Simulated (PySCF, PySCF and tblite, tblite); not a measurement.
# C5H7NO: telling isomers apart by computed NMR, part 2 of 4

PySCF and tblite. Atoms count from 0. The steps go on from the part before.

## 8. Couplings, isomer A, conformer 2: B3LYP/6-31G*+pcJ-1

What the job is given:

```
{"job": {"xc": "B3LYP", "basis": {"default": "6-31G*", "H": "pcJ-1"}, "nuclei": ["H", "F", "P", "Si", "B"], "kind": "j"}, "charge": 0, "multiplicity": 1}
C      2.115045     0.787587    -0.202198
O      1.023057     0.610871     0.673243
C     -0.154902     0.286908     0.017090
C     -0.492896    -1.147211    -0.255034
C     -1.212298    -0.397221     0.846426
C     -2.570498    -0.029787     0.662806
N     -3.665076     0.263608     0.500749
H      2.965546     1.054417     0.421003
H      2.336729    -0.132463    -0.754006
H      1.918836     1.593109    -0.919099
H     -0.482947     1.030998    -0.709318
H      0.210960    -1.902856     0.058414
H     -1.046876    -1.386677    -1.149940
H     -0.945359    -0.631756     1.869408
```

The program printed:

```text
coarse grid: 11920 points
cycle   1  E = -324.6134526609  dE =  1.085e+00  |g| = 6.702e-01  |ddm| = 3.576e+00
cycle   2  E = -324.3840219091  dE =  2.294e-01  |g| = 1.244e+00  |ddm| = 1.825e+00
cycle   3  E = -324.6993176623  dE = -3.153e-01  |g| = 2.265e-01  |ddm| = 1.282e+00
cycle   4  E = -324.7098866117  dE = -1.057e-02  |g| = 8.012e-02  |ddm| = 2.328e-01
cycle   5  E = -324.7111287252  dE = -1.242e-03  |g| = 2.165e-02  |ddm| = 8.383e-02
cycle   6  E = -324.7112306446  dE = -1.019e-04  |g| = 4.662e-03  |ddm| = 2.154e-02
cycle   7  E = -324.7112354173  dE = -4.773e-06  |g| = 1.153e-03  |ddm| = 4.942e-03
final grid: 115848 points
cycle   8  E = -324.6561913085  dE = -3.329e-05  |g| = 6.567e-03  |ddm| = 2.192e-02
cycle   9  E = -324.6561836654  dE =  7.643e-06  |g| = 8.824e-03  |ddm| = 1.221e-02
cycle  10  E = -324.6562011601  dE = -1.749e-05  |g| = 2.151e-03  |ddm| = 7.897e-03
cycle  11  E = -324.6562021171  dE = -9.570e-07  |g| = 4.777e-04  |ddm| = 2.046e-03
cycle  12  E = -324.6562021613  dE = -4.414e-08  |g| = 1.647e-04  |ddm| = 4.762e-04
cycle  13  E = -324.6562021665  dE = -5.241e-09  |g| = 4.012e-05  |ddm| = 1.681e-04
cycle  14  E = -324.6562021669  dE = -3.613e-10  |g| = 8.799e-06  |ddm| = 5.056e-05
converged SCF energy = -324.6562021669

Indirect spin-spin couplings (Hz)
  i      j    bonds     total        FC       PSO       DSO        SD
  7 H    8 H    2    -11.805   -11.167     2.008    -2.647         -
  7 H    9 H    2    -12.283   -11.637     2.016    -2.662         -
  7 H   10 H    4     -0.966    -0.371     1.237    -1.832         -
  7 H   12 H    5     -0.307     0.137     0.981    -1.425         -
  7 H   13 H    5     -0.296    -0.054     0.590    -0.833         -
  8 H    9 H    2     -9.083    -8.534     1.901    -2.450         -
  8 H   10 H    4      0.605     0.806     0.475    -0.676         -
  8 H   11 H    5      0.306    -0.077    -0.890     1.273         -
  8 H   12 H    5      0.171     0.233     0.078    -0.140         -
  8 H   13 H    5     -0.244     0.011     0.626    -0.881         -
  9 H   10 H    4      0.726     0.246    -0.992     1.472         -
  9 H   11 H    5     -0.398    -0.065     0.732    -1.064         -
  9 H   12 H    5     -0.173     0.031     0.443    -0.647         -
  9 H   13 H    5     -0.344     0.060     0.951    -1.355         -
 10 H   11 H    3      3.448     4.296     1.828    -2.676         -
 10 H   12 H    3      6.767     6.678     0.142    -0.054         -
 10 H   13 H    3      2.301     3.094     1.831    -2.624         -
 11 H   12 H    2     -7.759    -7.124     2.279    -2.914         -
 11 H   13 H    3     11.845    11.683     0.188    -0.025         -
 12 H   13 H    3      6.512     7.257     1.938    -2.683         -
```

Wall time 15 s (1 thread of Arm Neoverse V1, shared host); peak memory 0.78 GiB.

In short: HOMO -7.37 eV, LUMO 0.73 eV; dipole 4.50 D.

## 9. The ensemble, isomer A: properties at KT2/pcSseg-1 in tetrahydrofuran

What the job is given:

```
{"job": {"study": "conf", "smiles": "CO[C@H]1C[C@@H]1C#N", "search": {"seed": 3335, "n_embed": 60, "ff_keep": 14, "window": 2.5, "nmax": 6, "temps": [250, 298.15, 350], "t_ref": 298.15, "order": 0.001}, "level": {"nmr": {"xc": "KT2", "basis": "pcSseg-1", "solvent": "tetrahydrofuran"}, "sp": {"xc": "PBE0", "basis": "def2-SVP", "solvent": "tetrahydrofuran"}, "j": {"xc": "B3LYP", "basis": {"default": "6-31G*", "H": "pcJ-1"}, "nuclei": ["H", "F", "P", "Si", "B"]}}, "kind": "conf"}, "charge": 0, "multiplicity": 1}
C      2.167456     0.014769     0.099476
O      1.103812    -0.906867    -0.007210
C     -0.066687    -0.344168    -0.480108
C     -1.347825    -1.035283    -0.177650
C     -1.039122     0.271290     0.521658
C     -1.739813     1.446757     0.157376
N     -2.289613     2.403266    -0.150761
H      2.402267     0.458761    -0.874493
H      1.930381     0.817840     0.806126
H      3.025221    -0.548151     0.460164
H      0.033599     0.169256    -1.436409
H     -1.298605    -1.928694     0.424394
H     -2.118550    -1.038520    -0.933032
H     -0.763199     0.219273     1.568304
```

The program printed:

```text
conformer  sym    E(xTB)   E(DFT)   G(298.15 K)  weight  dipole/D
    1     C1      0.000    0.000    0.000   0.8649    4.019
    2     C1      0.684    1.106    1.100   0.1351    5.480

mean shielding (ppm) by class
class atoms           250 K   298.15 K      350 K
  0 C  0            124.061    124.086    124.111
  1 O  1            279.034    279.263    279.483
  2 C  2             118.66     118.72    118.777
  3 C  3            168.656    168.657    168.658
  4 C  4            181.846    181.816    181.788
  5 C  5             68.135     68.142     68.148
  6 N  6             14.207     14.178      14.15
  7 H  7,8,9         27.843     27.845     27.848
  8 H  10            27.877     27.878     27.878
  9 H  11            30.221     30.225     30.229
 10 H  12            30.343      30.35     30.357
 11 H  13            30.066     30.061     30.056
```

The search (ETKDG and KDG, MMFF94s, GFN2-xTB) embedded 60 structures, kept 2 distinct ones after the force field and 2 after xTB; 2 were carried on (window 2.5 kcal/mol at the search's own energies). Energies: PBE0/def2-SVP in tetrahydrofuran with D3(BJ).

Conformer by conformer (298 K):

```
no.  group  mirror pair  ΔE xTB  ΔE DFT    ΔG  weight (%)  μ (D)  C0–O1–C2–C3 (°)     A, B, C (GHz)
  1     C1           no    0.00    0.00  0.00        86.5   4.02             -158  5.54, 1.65, 1.37
  2     C1           no    0.68    1.11  1.10        13.5   5.48               89  8.71, 1.36, 1.28
```

Energies in kcal/mol. ΔG holds xTB vibrations and rotation, symmetry numbers and mirror pairs.

Weights (%) by temperature:

| no. | 250 K | 298 K | 350 K |
| --- | --- | --- | --- |
| 1 | 90.0 | 86.5 | 83.1 |
| 2 | 10.0 | 13.5 | 16.9 |

Other ways of weighting, at the same temperature:

```
                                  scheme    1   2  mean μ (D)
                         DFT free energy   86  14        4.22
            DFT energy, symmetry counted   87  13        4.21
                        DFT energy alone   87  13        4.21
            xTB energy, symmetry counted   76  24        4.37
                         xTB free energy   76  24        4.37
                   lowest conformer only  100   0        4.02
                           equal weights   50  50        4.75
conformers found from three starts alone  100   0        4.02
```

Shifts against references run at the same level (¹³C TMS 186.3, ¹H TMS 31.60 ppm of shielding), by class of atoms, at 298 K:

| atoms | environment | no. 1 | no. 2 | average |
| --- | --- | --- | --- | --- |
| C5 | nitrile carbon | 118.2 | 118.0 | 118.2 |
| C2 | three-membered-ring carbon | 67.8 | 66.1 | 67.6 |
| C0 | methyl carbon bonded to O | 62.3 | 61.6 | 62.2 |
| C3 | three-membered-ring carbon | 17.7 | 17.6 | 17.6 |
| C4 | three-membered-ring carbon | 4.4 | 5.2 | 4.5 |
| H7, H8, H9 | hydrogen on a methyl carbon bonded to O | 3.77 | 3.69 | 3.76 |
| H10 | hydrogen on a three-membered-ring carbon | 3.73 | 3.70 | 3.72 |
| H13 | hydrogen on a three-membered-ring carbon | 1.52 | 1.66 | 1.54 |
| H11 | hydrogen on a three-membered-ring carbon | 1.39 | 1.28 | 1.38 |
| H12 | hydrogen on a three-membered-ring carbon | 1.28 | 1.07 | 1.25 |
| O1 | ether oxygen | 278.4 (σ) | 284.9 (σ) | 279.3 (σ) |
| N6 | nitrile nitrogen | 14.3 (σ) | 13.5 (σ) | 14.2 (σ) |

Couplings (Hz, B3LYP/6-31G*+pcJ-1; one pair named for each class), from conformers that hold 100 % of the weight:

```csv
pair,bonds,no. 1,no. 2,average
H7–H8,2,-11.2,-11.1,-11.2
H11–H12,2,-8.2,-7.8,-8.1
H11–H13,3,11.8,11.8,11.8
H10–H12,3,8.1,6.8,7.9
H12–H13,3,6.4,6.5,6.4
H10–H11,3,3.7,3.5,3.7
H10–H13,3,2.0,2.3,2.0
```

Effective distances for nuclear Overhauser effects, ⟨r⁻⁶⟩^(−1/6) over all pairs of two classes (Å): H11···H12 1.82; H11···H13 2.49; H10···H12 2.52; H7···H10 2.79; H10···H11 3.11; H10···H13 3.11; H12···H13 3.11; H7···H13 3.37.

## 10. GFN2-xTB relaxation, isomer B, conformer 1

What the job is given:

```
{"job": {"xc": "GFN2-xTB", "basis": "xTB", "kind": "relax"}, "charge": 0, "multiplicity": 1}
C      1.945600    -0.846300    -0.315900
O      0.846900    -0.393000     0.479000
C      0.136900     0.698200    -0.095800
C     -1.191300     1.001500     0.552500
C     -1.162100     0.400000    -0.816500
C     -1.596900    -0.953200    -1.023600
N     -1.955700    -2.034100    -1.216300
H      1.584800    -1.158800    -1.293600
H      2.680900    -0.047700    -0.425700
H      2.405400    -1.695400     0.187000
H      0.698100     1.562600    -0.429700
H     -1.488900     2.028200     0.667100
H     -1.492500     0.367400     1.404500
H     -1.411900     1.070000    -1.642000
```

The program printed:

```text
step      E/eV     max force
  0    -576.45058    1.442
  1    -576.48378    3.364
  2    -576.50137    1.700
  3    -576.53460    0.418
  4    -576.54296    0.292
  5    -576.55498    0.447
  6    -576.55879    0.200
  7    -576.56095    0.106
  8    -576.56217    0.146
  9    -576.56325    0.117
 10    -576.56402    0.069
 11    -576.56457    0.052
 12    -576.56498    0.073
 13    -576.56543    0.068
 14    -576.56598    0.064
 15    -576.56655    0.076
 16    -576.56706    0.058
 17    -576.56749    0.061
 18    -576.56790    0.057
 19    -576.56829    0.059
 20    -576.56870    0.059
 21    -576.56919    0.064
 22    -576.56986    0.070
 23    -576.57077    0.081
 24    -576.57187    0.091
 25    -576.57307    0.103
 26    -576.57430    0.137
 27    -576.57537    0.114
 28    -576.57607    0.053
 29    -576.57653    0.057
 30    -576.57698    0.063
 31    -576.57751    0.087
 32    -576.57807    0.076
 33    -576.57852    0.059
 34    -576.57887    0.056
 35    -576.57920    0.055
 36    -576.57960    0.064
 37    -576.58008    0.063
 38    -576.58057    0.069
 39    -576.58106    0.076
 40    -576.58157    0.069
 41    -576.58208    0.059
 42    -576.58252    0.058
 43    -576.58282    0.053
 44    -576.58313    0.058
 45    -576.58343    0.053
 46    -576.58373    0.047
 47    -576.58398    0.050
 48    -576.58420    0.031
 49    -576.58420    0.031
 50    -576.58428    0.023
 51    -576.58438    0.018
 52    -576.58441    0.027
 53    -576.58444    0.075
 54    -576.58449    0.014
 55    -576.58451    0.018
 56    -576.58454    0.015
 57    -576.58456    0.016
 58    -576.58458    0.012
 59    -576.58460    0.012
 60    -576.58461    0.011
 61    -576.58463    0.011
 62    -576.58465    0.011
 63    -576.58466    0.010
 64    -576.58468    0.011
 65    -576.58469    0.009
 66    -576.58470    0.008
 67    -576.58471    0.008
 68    -576.58472    0.009
 69    -576.58473    0.006
 70    -576.58473    0.005
 71    -576.58474    0.006
 72    -576.58474    0.008
 73    -576.58475    0.007
 74    -576.58475    0.005
 75    -576.58476    0.006
 76    -576.58476    0.005
 77    -576.58476    0.006
 78    -576.58477    0.005
 79    -576.58477    0.006
 80    -576.58478    0.007
 81    -576.58478    0.007
 82    -576.58479    0.008
 83    -576.58480    0.006
 84    -576.58480    0.005
 85    -576.58480    0.004
 86    -576.58481    0.005
 87    -576.58481    0.005
 88    -576.58481    0.004
 89    -576.58481    0.005
 90    -576.58482    0.005
 91    -576.58482    0.005
 92    -576.58482    0.005
 93    -576.58482    0.005
 94    -576.58483    0.004
```

Relaxing gained 0.134 eV and moved the atoms by 0.18 Å on average (rms).

GFN2-xTB relaxation, isomer B, conformer 2:

What the job is given:

```
{"job": {"xc": "GFN2-xTB", "basis": "xTB", "kind": "relax"}, "charge": 0, "multiplicity": 1}
C      1.955700    -0.706100    -1.013300
O      0.617200    -0.231300    -1.239400
C      0.139300     0.580500    -0.148300
C     -0.670700    -0.122300     0.890900
C     -1.364300     0.786000    -0.068900
C     -2.240400     0.223400    -1.069700
N     -2.977500    -0.211000    -1.847200
H      2.245100    -1.319800    -1.858800
H      2.643500     0.138200    -0.937300
H      1.988400    -1.308800    -0.097200
H      0.738500     1.425200     0.157600
H     -0.574300     0.200300     1.927200
H     -0.811000    -1.199400     0.804400
H     -1.690100     1.744600     0.309200
```

The program printed:

```text
step      E/eV     max force
  0    -576.38694    1.707
  1    -576.43084    3.668
  2    -576.44242    2.236
  3    -576.48762    0.453
  4    -576.49567    0.308
  5    -576.50717    0.443
  6    -576.51109    0.213
  7    -576.51363    0.129
  8    -576.51498    0.148
  9    -576.51585    0.091
 10    -576.51637    0.051
 11    -576.51673    0.048
 12    -576.51702    0.064
 13    -576.51735    0.063
 14    -576.51772    0.057
 15    -576.51809    0.046
 16    -576.51841    0.051
 17    -576.51870    0.045
 18    -576.51898    0.046
 19    -576.51924    0.043
 20    -576.51948    0.038
 21    -576.51948    0.038
 22    -576.51957    0.066
 23    -576.51978    0.052
 24    -576.51986    0.026
 25    -576.51999    0.054
 26    -576.52015    0.071
 27    -576.52027    0.053
 28    -576.52036    0.031
 29    -576.52043    0.040
 30    -576.52053    0.058
 31    -576.52065    0.053
 32    -576.52079    0.032
 33    -576.52096    0.038
 34    -576.52115    0.070
 35    -576.52139    0.085
 36    -576.52169    0.068
 37    -576.52200    0.051
 38    -576.52227    0.050
 39    -576.52249    0.054
 40    -576.52269    0.044
 41    -576.52287    0.042
 42    -576.52303    0.035
 43    -576.52313    0.032
 44    -576.52320    0.025
 45    -576.52325    0.024
 46    -576.52333    0.030
 47    -576.52342    0.043
 48    -576.52352    0.038
 49    -576.52361    0.030
 50    -576.52370    0.030
 51    -576.52377    0.039
 52    -576.52384    0.038
 53    -576.52388    0.017
 54    -576.52392    0.017
 55    -576.52398    0.040
 56    -576.52408    0.063
 57    -576.52418    0.064
 58    -576.52427    0.035
 59    -576.52433    0.019
 60    -576.52438    0.028
 61    -576.52443    0.036
 62    -576.52447    0.033
 63    -576.52450    0.017
 64    -576.52452    0.022
 65    -576.52455    0.022
 66    -576.52459    0.023
 67    -576.52463    0.022
 68    -576.52467    0.016
 69    -576.52469    0.017
 70    -576.52470    0.013
 71    -576.52472    0.013
 72    -576.52473    0.012
 73    -576.52475    0.013
 74    -576.52476    0.009
 75    -576.52476    0.009
 76    -576.52477    0.010
 77    -576.52478    0.013
 78    -576.52479    0.011
 79    -576.52480    0.005
 80    -576.52480    0.005
 81    -576.52480    0.006
 82    -576.52480    0.004
 83    -576.52480    0.003
```

Gain 0.138 eV; displacement 0.12 Å root mean square.

## 11. Shieldings, isomer B, conformer 1: KT2/pcSseg-1 in tetrahydrofuran

What the job is given:

```
{"job": {"xc": "KT2", "basis": "pcSseg-1", "solvent": "tetrahydrofuran", "kind": "nmr", "pop": false}, "charge": 0, "multiplicity": 1}
C      1.824478    -0.859335    -0.339020
O      0.908365    -0.273349     0.561609
C      0.155544     0.742711     0.009271
C     -1.197330     0.985967     0.577528
C     -1.085437     0.425189    -0.823795
C     -1.444504    -0.926416    -1.057436
N     -1.728373    -2.016284    -1.264965
H      1.304564    -1.352254    -1.167281
H      2.514833    -0.108758    -0.741668
H      2.380885    -1.598612     0.232043
H      0.741737     1.595089    -0.338508
H     -1.547497     1.999841     0.692661
H     -1.521606     0.303959     1.348662
H     -1.306337     1.081777    -1.658083
```

The program printed:

```text
coarse grid: 11920 points
cycle   1  E = -329.9122672134  dE =  9.514e-01  |g| = 7.119e-01  |ddm| = 3.401e+00
cycle   2  E = -329.5962795496  dE =  3.160e-01  |g| = 1.411e+00  |ddm| = 2.233e+00
cycle   3  E = -329.9957283599  dE = -3.994e-01  |g| = 2.877e-01  |ddm| = 1.691e+00
cycle   4  E = -330.0135327585  dE = -1.780e-02  |g| = 1.064e-01  |ddm| = 2.784e-01
cycle   5  E = -330.0157168407  dE = -2.184e-03  |g| = 3.513e-02  |ddm| = 1.121e-01
cycle   6  E = -330.0159671898  dE = -2.503e-04  |g| = 7.877e-03  |ddm| = 3.374e-02
cycle   7  E = -330.0159803006  dE = -1.311e-05  |g| = 2.160e-03  |ddm| = 7.451e-03
cycle   8  E = -330.0159814466  dE = -1.146e-06  |g| = 4.256e-04  |ddm| = 2.477e-03
final grid: 115848 points
cycle   9  E = -330.0463050385  dE = -2.729e-04  |g| = 1.418e-02  |ddm| = 5.954e-02
cycle  10  E = -330.0462695954  dE =  3.544e-05  |g| = 1.896e-02  |ddm| = 3.251e-02
cycle  11  E = -330.0463473526  dE = -7.776e-05  |g| = 3.817e-03  |ddm| = 2.121e-02
cycle  12  E = -330.0463501487  dE = -2.796e-06  |g| = 1.018e-03  |ddm| = 3.620e-03
cycle  13  E = -330.0463503072  dE = -1.585e-07  |g| = 6.123e-04  |ddm| = 1.283e-03
cycle  14  E = -330.0463503882  dE = -8.096e-08  |g| = 1.308e-04  |ddm| = 5.239e-04
cycle  15  E = -330.0463503915  dE = -3.390e-09  |g| = 3.410e-05  |ddm| = 1.084e-04
cycle  16  E = -330.0463503918  dE = -2.790e-10  |g| = 7.558e-06  |ddm| = 3.478e-05
converged SCF energy = -330.0463503918

GIAO shielding tensors (ppm)
atom      isotropic    diamagn.    paramagn.     s11        s22        s33       span
  0 C      124.574     246.956    -122.382     95.204     95.691    182.828     87.624
  1 O      288.472     397.772    -109.300    250.845    275.166    339.404     88.559
  2 C      121.569     246.351    -124.783     77.156     98.976    188.574    111.418
  3 C      167.869     253.852     -85.983    144.790    163.837    194.980     50.190
  4 C      181.253     258.994     -77.741    150.646    168.824    224.290     73.644
  5 C       68.804     258.988    -190.184    -47.203    -35.047    288.660    335.863
  6 N        8.145     343.889    -335.745   -160.931   -129.405    314.770    475.701
  7 H       27.616      31.351      -3.735     22.677     27.353     32.817     10.141
  8 H       27.951      29.059      -1.108     24.223     25.572     34.058      9.835
  9 H       27.589      29.116      -1.528     23.888     24.818     34.060     10.172
 10 H       27.879      30.604      -2.724     22.556     26.591     34.491     11.934
 11 H       30.236      29.722       0.513     25.012     25.697     39.999     14.987
 12 H       30.330      31.170      -0.840     25.804     28.338     36.847     11.043
 13 H       30.109      29.631       0.478     23.245     27.015     40.068     16.823
```

Wall time 13 s (1 thread of Arm Neoverse V1, shared host); peak memory 0.7 GiB.

This run: HOMO -6.29 eV, LUMO -0.45 eV; dipole 5.25 D.

## 12. Single-point energy, isomer B, conformer 1: PBE0/def2-SVP in tetrahydrofuran

Changed since step 11:

```diff
@@ -1,2 +1,2 @@
-{"job": {"xc": "KT2", "basis": "pcSseg-1", "solvent": "tetrahydrofuran", "kind": "nmr", "pop": false}, "charge": 0, "multiplicity": 1}
+{"job": {"xc": "PBE0", "basis": "def2-SVP", "solvent": "tetrahydrofuran", "kind": "sp"}, "charge": 0, "multiplicity": 1}
 C      1.824478    -0.859335    -0.339020
```

The program printed:

```text
coarse grid: 11920 points
cycle   1  E = -323.9268005566  dE =  1.047e+00  |g| = 5.826e-01  |ddm| = 4.050e+00
cycle   2  E = -323.8013518208  dE =  1.254e-01  |g| = 9.739e-01  |ddm| = 1.591e+00
cycle   3  E = -323.9925450281  dE = -1.912e-01  |g| = 1.471e-01  |ddm| = 1.023e+00
cycle   4  E = -323.9968049414  dE = -4.260e-03  |g| = 5.987e-02  |ddm| = 1.663e-01
cycle   5  E = -323.9974979276  dE = -6.930e-04  |g| = 1.214e-02  |ddm| = 5.465e-02
cycle   6  E = -323.9975296209  dE = -3.169e-05  |g| = 3.305e-03  |ddm| = 1.540e-02
cycle   7  E = -323.9975319671  dE = -2.346e-06  |g| = 6.667e-04  |ddm| = 3.588e-03
final grid: 115848 points
cycle   8  E = -324.0481799898  dE = -2.425e-05  |g| = 1.022e-02  |ddm| = 3.970e-02
cycle   9  E = -324.0481625283  dE =  1.746e-05  |g| = 1.416e-02  |ddm| = 2.145e-02
cycle  10  E = -324.0482017927  dE = -3.926e-05  |g| = 1.266e-03  |ddm| = 1.320e-02
cycle  11  E = -324.0482021257  dE = -3.330e-07  |g| = 3.296e-04  |ddm| = 1.468e-03
cycle  12  E = -324.0482021449  dE = -1.921e-08  |g| = 1.511e-04  |ddm| = 3.569e-04
cycle  13  E = -324.0482021498  dE = -4.889e-09  |g| = 2.734e-05  |ddm| = 1.557e-04
cycle  14  E = -324.0482021500  dE = -1.828e-10  |g| = 5.781e-06  |ddm| = 4.143e-05
converged SCF energy = -324.0482021500
```

Run time: 6.4 s. Hardware: 1 thread of Arm Neoverse V1, shared host; peak memory 0.61 GiB.

In short: HOMO -7.52 eV, LUMO 0.79 eV; dipole 5.11 D.

(Continued in part 3 of 4.)
